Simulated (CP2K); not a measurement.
# PM3 run of AlBNH4SF (SMILES B[NH][Al]([F])[SH]), part 2 of 2

CP2K 2026.2. The steps go on from the part before.

**3. The distorted shape at the same level**

File calc.py:

```python
import numpy as np
from ase import Atoms
from ase.calculators.cp2k import CP2K

atoms = Atoms(['B', 'N', 'Al', 'F', 'S', 'H', 'H', 'H', 'H'],
              positions=[(1.593521, -0.286986, 1.372759),
                         (0.304201, 0.031344, 0.906249),
                         (-0.418600, 0.016260, -1.141900),
                         (0.560550, -0.349890, -2.410960),
                         (-2.515130, 0.507490, -1.526570),
                         (1.825211, -0.228186, 2.521179),
                         (2.402421, -0.607216, 0.590029),
                         (-0.357869, 0.301284, 1.626939),
                         (-2.791950, 0.628480, -0.230880)])
atoms.set_cell([17.2, 13.2, 16.9])
atoms.center()
cp2k_input = """
&FORCE_EVAL
    METHOD QUICKSTEP
    &DFT
        &QS
            METHOD PM3
            EPS_DEFAULT 1.0E-10
            &SE
                &COULOMB
                    CUTOFF [angstrom] 50
                    RC_RANGE [angstrom] 0
                &END COULOMB
                &EXCHANGE
                    CUTOFF [angstrom] 50
                    RC_RANGE [angstrom] 0
                &END EXCHANGE
            &END SE
        &END QS
        &POISSON
            PERIODIC NONE
            POISSON_SOLVER ANALYTIC
        &END POISSON
        &SCF
            SCF_GUESS ATOMIC
            EPS_SCF 1.0E-06
            MAX_SCF 30
            &OT
                MINIMIZER DIIS
                PRECONDITIONER FULL_ALL
            &END OT
            &OUTER_SCF
                EPS_SCF 1.0E-06
                MAX_SCF 8
            &END OUTER_SCF
        &END SCF
        &PRINT
            &MOMENTS
                PERIODIC F
                REFERENCE COM
                MAX_MOMENT 1
            &END MOMENTS
            &MO_CUBES
                NLUMO 5
                NHOMO -1
                WRITE_CUBE F
            &END MO_CUBES
            &HIRSHFELD OFF
            &END HIRSHFELD
        &END PRINT
    &END DFT
    &SUBSYS
    &END SUBSYS
&END FORCE_EVAL
"""
calculator = CP2K(command="cp2k.psmp -s", label="molecule", inp=cp2k_input, basis_set=None, basis_set_file=None, potential_file=None, pseudo_potential=None, xc=None, cutoff=None, max_scf=None, charge=None, uks=False,
            force_eval_method=None, print_level="LOW", poisson_solver=None, stress_tensor=False)
atoms.calc = calculator
print("E / eV:", round(atoms.get_potential_energy(), 6))
forces = atoms.get_forces()
print(np.array2string(forces, precision=5, suppress_small=True))
print("largest force / (eV/A): %.4f" % np.linalg.norm(forces, axis=1).max())
```

Command:

```
$ OMP_NUM_THREADS=1 python calc.py
```

What it wrote:

```text
E / eV: -960.856171
[[-0.75388  0.18273 -0.28714]
 [-1.62689  0.25805 -1.92825]
 [ 0.82824  0.08206  2.91345]
 [ 0.4831  -0.11956 -0.06526]
 [-0.3241   0.08216  0.48512]
 [ 0.2801  -0.02564  0.4796 ]
 [ 0.55018 -0.18157 -0.22512]
 [ 0.66    -0.3164  -1.0862 ]
 [-0.09676  0.03817 -0.2862 ]]
largest force / (eV/A): 3.0300
```

molecule.out:

```text
CP2K| version string:                                       CP2K version 2026.2
 CP2K| Input file name                                              molecule.inp

 GLOBAL| Basis set file name                                           BASIS_SET
 GLOBAL| Potential file name                                           POTENTIAL
 GLOBAL| Coordinate file name                                      __STD_INPUT__
 GLOBAL| Method name                                                        CP2K
 GLOBAL| Project name                                                   molecule
 GLOBAL| Run type                                                   ENERGY_FORCE
 GLOBAL| FFT library                                                       FFTW3
 GLOBAL| Diagonalization library                                       ScaLAPACK
 GLOBAL| Global print level                                                  LOW
 GLOBAL| Total number of message passing processes                             1
 GLOBAL| Number of threads for this process                                    1
 GLOBAL| CPU model name                                                  UNKNOWN

 GENERATE|  Preliminary Number of Bonds generated:                             0
 GENERATE|  Achieved consistency in connectivity generation.

 *** WARNING in qs_kind_types.F:2264 :: Information provided in the input ***
 *** file regarding BASIS for KIND <B> will be ignored!                   ***

 *** WARNING in qs_kind_types.F:2264 :: Information provided in the input ***
 *** file regarding BASIS for KIND <N> will be ignored!                   ***

 *** WARNING in qs_kind_types.F:2264 :: Information provided in the input ***
 *** file regarding BASIS for KIND <Al> will be ignored!                  ***

 *** WARNING in qs_kind_types.F:2264 :: Information provided in the input ***
 *** file regarding BASIS for KIND <F> will be ignored!                   ***

 *** WARNING in qs_kind_types.F:2264 :: Information provided in the input ***
 *** file regarding BASIS for KIND <S> will be ignored!                   ***

 *** WARNING in qs_kind_types.F:2264 :: Information provided in the input ***
 *** file regarding BASIS for KIND <H> will be ignored!                   ***

                                   2008 - 2015

 SEMIEMPIRICAL|                             Coulomb Integral cutoff/taper values
 SEMIEMPIRICAL| Cutoff [a.u.]                                             94.486
 SEMIEMPIRICAL| Taper  [a.u.]                                             94.486
 SEMIEMPIRICAL| Range  [a.u.]                                              0.000

 SEMIEMPIRICAL|                            Exchange Integral cutoff/taper values
 SEMIEMPIRICAL| Cutoff [a.u.]                                             94.486
 SEMIEMPIRICAL| Taper  [a.u.]                                             94.486
 SEMIEMPIRICAL| Range  [a.u.]                                              0.000

 TOTAL NUMBERS AND MAXIMUM NUMBERS

  Total number of            - Atomic kinds:                                   6
                             - Atoms:                                          9
                             - Shell sets:                                    14
                             - Shells:                                        14
                             - Primitive Cartesian functions:                 84
                             - Cartesian basis functions:                     24
                             - Spherical basis functions:                     24

  Maximum angular momentum of the orbital basis functions:                     1

 SCF PARAMETERS         Density guess:                                    ATOMIC
                        --------------------------------------------------------
                        max_scf:                                              30
                        max_scf_history:                                       0
                        max_diis:                                              4
                        --------------------------------------------------------
                        eps_scf:                                        1.00E-06
                        eps_scf_history:                                0.00E+00
                        eps_diis:                                       0.00E+00
                        eps_eigval:                                     1.00E-05
                        --------------------------------------------------------
                        level_shift [a.u.]:                             0.000000
                        --------------------------------------------------------
                        Outer loop SCF in use
                        No variables optimised in outer loop
                        eps_scf                                         1.00E-06
                        max_scf                                                8
                        No outer loop optimization
                        step_size                                       5.00E-01

 Extrapolation method: initial_guess

 Number of electrons:                                                         28
 Number of occupied orbitals:                                                 14
 Number of molecular orbitals:                                                14

 Number of orbital functions:                                                 24
 Number of independent orbital functions:                                     24

 SCF WAVEFUNCTION OPTIMIZATION

  ----------------------------------- OT ---------------------------------------
  Minimizer      : DIIS                : direct inversion
                                         in the iterative subspace
                                         using   7 DIIS vectors
                                         safer DIIS on
  Preconditioner : FULL_ALL            : diagonalization, state selective
  Precond_solver : DEFAULT
  stepsize       :    0.15000000                  energy_gap     :    0.08000000
  eps_taylor     :   0.10000E-15                  max_taylor     :             4
  ----------------------------------- OT ---------------------------------------

  Step     Update method      Time    Convergence         Total energy    Change
  ------------------------------------------------------------------------------
     1 OT DIIS     0.15E+00    0.0     0.36075303       -31.2204136014 -3.12E+01
     2 OT DIIS     0.15E+00    0.0     0.27157355       -32.2423918911 -1.02E+00
     3 OT DIIS     0.15E+00    0.0     0.17844317       -32.9217293132 -6.79E-01
     4 OT DIIS     0.15E+00    0.0     0.18230712       -33.6564504571 -7.35E-01
     5 OT SD       0.15E+00    0.0     0.20991332       -34.3095362782 -6.53E-01
     6 OT DIIS     0.15E+00    0.0     0.27695068       -33.9908744305  3.19E-01
     7 OT DIIS     0.15E+00    0.0     0.18380287       -34.7627538356 -7.72E-01
     8 OT DIIS     0.15E+00    0.0     0.13859372       -35.0279926933 -2.65E-01
     9 OT DIIS     0.15E+00    0.0     0.07151507       -35.2131889930 -1.85E-01
    10 OT DIIS     0.15E+00    0.0     0.03962091       -35.2697656511 -5.66E-02
    11 OT DIIS     0.15E+00    0.0     0.03806816       -35.2809022427 -1.11E-02
    12 OT DIIS     0.15E+00    0.0     0.01732037       -35.2957376678 -1.48E-02
    13 OT DIIS     0.15E+00    0.0     0.01426524       -35.2997151363 -3.98E-03
    14 OT DIIS     0.15E+00    0.0     0.00795211       -35.3024958724 -2.78E-03
    15 OT DIIS     0.15E+00    0.0     0.00655578       -35.3044449612 -1.95E-03
    16 OT DIIS     0.15E+00    0.0     0.00593777       -35.3054775625 -1.03E-03
    17 OT DIIS     0.15E+00    0.0     0.00394259       -35.3065543395 -1.08E-03
    18 OT DIIS     0.15E+00    0.0     0.00328267       -35.3072441004 -6.90E-04
    19 OT DIIS     0.15E+00    0.0     0.00267469       -35.3077139322 -4.70E-04
    20 OT DIIS     0.15E+00    0.0     0.00270683       -35.3080513624 -3.37E-04
    21 OT DIIS     0.15E+00    0.0     0.00211486       -35.3083470733 -2.96E-04
    22 OT DIIS     0.15E+00    0.0     0.00205555       -35.3085539713 -2.07E-04
    23 OT DIIS     0.15E+00    0.0     0.00162532       -35.3087090634 -1.55E-04
    24 OT DIIS     0.15E+00    0.0     0.00154562       -35.3088301761 -1.21E-04
    25 OT DIIS     0.15E+00    0.0     0.00133593       -35.3089224294 -9.23E-05
    26 OT DIIS     0.15E+00    0.0     0.00125129       -35.3090379344 -1.16E-04
    27 OT DIIS     0.15E+00    0.0     0.00120078       -35.3091634945 -1.26E-04
    28 OT DIIS     0.15E+00    0.0     0.00114594       -35.3092779307 -1.14E-04
    29 OT DIIS     0.15E+00    0.0     0.00108514       -35.3093789230 -1.01E-04
    30 OT DIIS     0.15E+00    0.0     0.00105129       -35.3094857619 -1.07E-04

  Leaving inner SCF loop after reaching    30 steps.

  Core-core repulsion energy [eV]:                           1451.54642082523924
  Core Hamiltonian energy [eV]:                             -1567.89201735272036
  Two-electron integral energy [eV]:                        -1688.94874863698624
  Electronic energy [eV]:                                   -2412.36639167121348

  Total energy [eV]:                                         -960.81997084597413

  Atomic reference energy [eV]:                               956.82017792058889
  Heat of formation [kcal/mol]:                               -92.23742338149104

  outer SCF iter =    1 RMS gradient =   0.11E-02 energy =        -35.3094857619

  ----------------------------------- OT ---------------------------------------
  Minimizer      : DIIS                : direct inversion
                                         in the iterative subspace
                                         using   7 DIIS vectors
                                         safer DIIS on
  Preconditioner : FULL_ALL            : diagonalization, state selective
  Precond_solver : DEFAULT
  stepsize       :    0.15000000                  energy_gap     :    0.08000000
  eps_taylor     :   0.10000E-15                  max_taylor     :             4
  ----------------------------------- OT ---------------------------------------

  Step     Update method      Time    Convergence         Total energy    Change
  ------------------------------------------------------------------------------
     1 OT DIIS     0.15E+00    0.0     0.00420852       -35.3095645193 -7.88E-05
     2 OT DIIS     0.15E+00    0.0     0.00260531       -35.3102836372 -7.19E-04
     3 OT DIIS     0.15E+00    0.0     0.00075556       -35.3107530899 -4.69E-04
     4 OT DIIS     0.15E+00    0.0     0.00025605       -35.3108086601 -5.56E-05
     5 OT DIIS     0.15E+00    0.0     0.00011652       -35.3108146111 -5.95E-06
     6 OT DIIS     0.15E+00    0.0     0.00005879       -35.3108157603 -1.15E-06
     7 OT DIIS     0.15E+00    0.0     0.00002305       -35.3108160466 -2.86E-07
     8 OT DIIS     0.15E+00    0.0     0.00000853       -35.3108160903 -4.37E-08
     9 OT DIIS     0.15E+00    0.0     0.00000306       -35.3108160971 -6.76E-09
    10 OT DIIS     0.15E+00    0.0     0.00000192       -35.3108160977 -5.93E-10
    11 OT DIIS     0.15E+00    0.0     0.00000064       -35.3108160981 -3.71E-10

  *** SCF run converged in    11 steps ***

  Core-core repulsion energy [eV]:                           1451.54642082523924
  Core Hamiltonian energy [eV]:                             -1567.70214172556780
  Two-electron integral energy [eV]:                        -1689.40090046516389
  Electronic energy [eV]:                                   -2412.40259195814997

  Total energy [eV]:                                         -960.85617113291050

  Atomic reference energy [eV]:                               956.82017792058889
  Heat of formation [kcal/mol]:                               -93.07222189605524

  outer SCF iter =    2 RMS gradient =   0.64E-06 energy =        -35.3108160981
  outer SCF loop converged in   2 iterations or   41 steps

 SE_DIPOLE| Dipole type                                             non-periodic
 SE_DIPOLE| Moment [a.u.]           0.46897046      -0.17171494      -0.65019178
 SE_DIPOLE| Moment [Debye]          1.19200391      -0.43645581      -1.65262252
 SE_DIPOLE| Derivative [a.u.]       0.00000000       0.00000000       0.00000000

 *** WARNING in qs_scf_post_se.F:140 :: Printing of MO cube files not ***
 *** implemented for Semi-Empirical method.                           ***

 ENERGY| Total FORCE_EVAL ( QS ) energy [hartree]            -35.310816098112866

 -------------------------------------------------------------------------------
 -                                                                             -
 -                                T I M I N G                                  -
 -                                                                             -
 -------------------------------------------------------------------------------
 SUBROUTINE                       CALLS  ASD         SELF TIME        TOTAL TIME
                                MAXIMUM       AVERAGE  MAXIMUM  AVERAGE  MAXIMUM
 CP2K                                 1  1.0    0.036    0.036    0.299    0.299
 qs_forces                            1  2.0    0.000    0.000    0.253    0.253
 qs_energies                          1  3.0    0.000    0.000    0.251    0.251
 scf_env_do_scf                       1  4.0    0.000    0.000    0.249    0.249
 scf_env_do_scf_inner_loop           41  5.0    0.002    0.002    0.241    0.241
 qs_scf_new_mos                      41  6.0    0.000    0.000    0.218    0.218
 qs_scf_loop_do_ot                   41  7.0    0.000    0.000    0.218    0.218
 ot_scf_mini                         41  8.0    0.000    0.000    0.209    0.209
 dbcsr_multiply_generic             927 11.3    0.012    0.012    0.190    0.190
 ot_mini                             41  9.0    0.000    0.000    0.145    0.145
 qs_ot_get_derivative                41 10.0    0.000    0.000    0.114    0.114
 make_m2s                          1854 12.3    0.006    0.006    0.082    0.082
 qs_ot_get_derivative_diag           29 11.0    0.000    0.000    0.061    0.061
 multiply_cannon                    927 12.3    0.031    0.031    0.051    0.051
 qs_ot_get_p                         43  8.9    0.000    0.000    0.046    0.046
 -------------------------------------------------------------------------------

 -------------------------------------------------------------------------------
```

It took 0.95 s on 1 thread of Arm Neoverse V2, shared host.

**4. Results**

This closing draws on all 2 parts.

At PM3:

```
                                                          quantity            value
                                         first shape: total energy     -35.35177 Eh
                                        first shape: dipole moment           2.98 D
                                    first shape: heat of formation  -118.8 kcal/mol
                                     distorted shape: total energy     -35.31082 Eh
                                    distorted shape: dipole moment           2.08 D
                                distorted shape: heat of formation   -93.1 kcal/mol
energy change with the N2–Al3 bond stretched from 1.810 to 2.172 Å         1.114 eV
```

**Reading.** With the N2–Al3 bond stretched from 1.810 to 2.172 Å the energy rises by 1.11 eV (108 kJ/mol). The first shape isn't relaxed at this level, so the change isn't measured from a minimum.
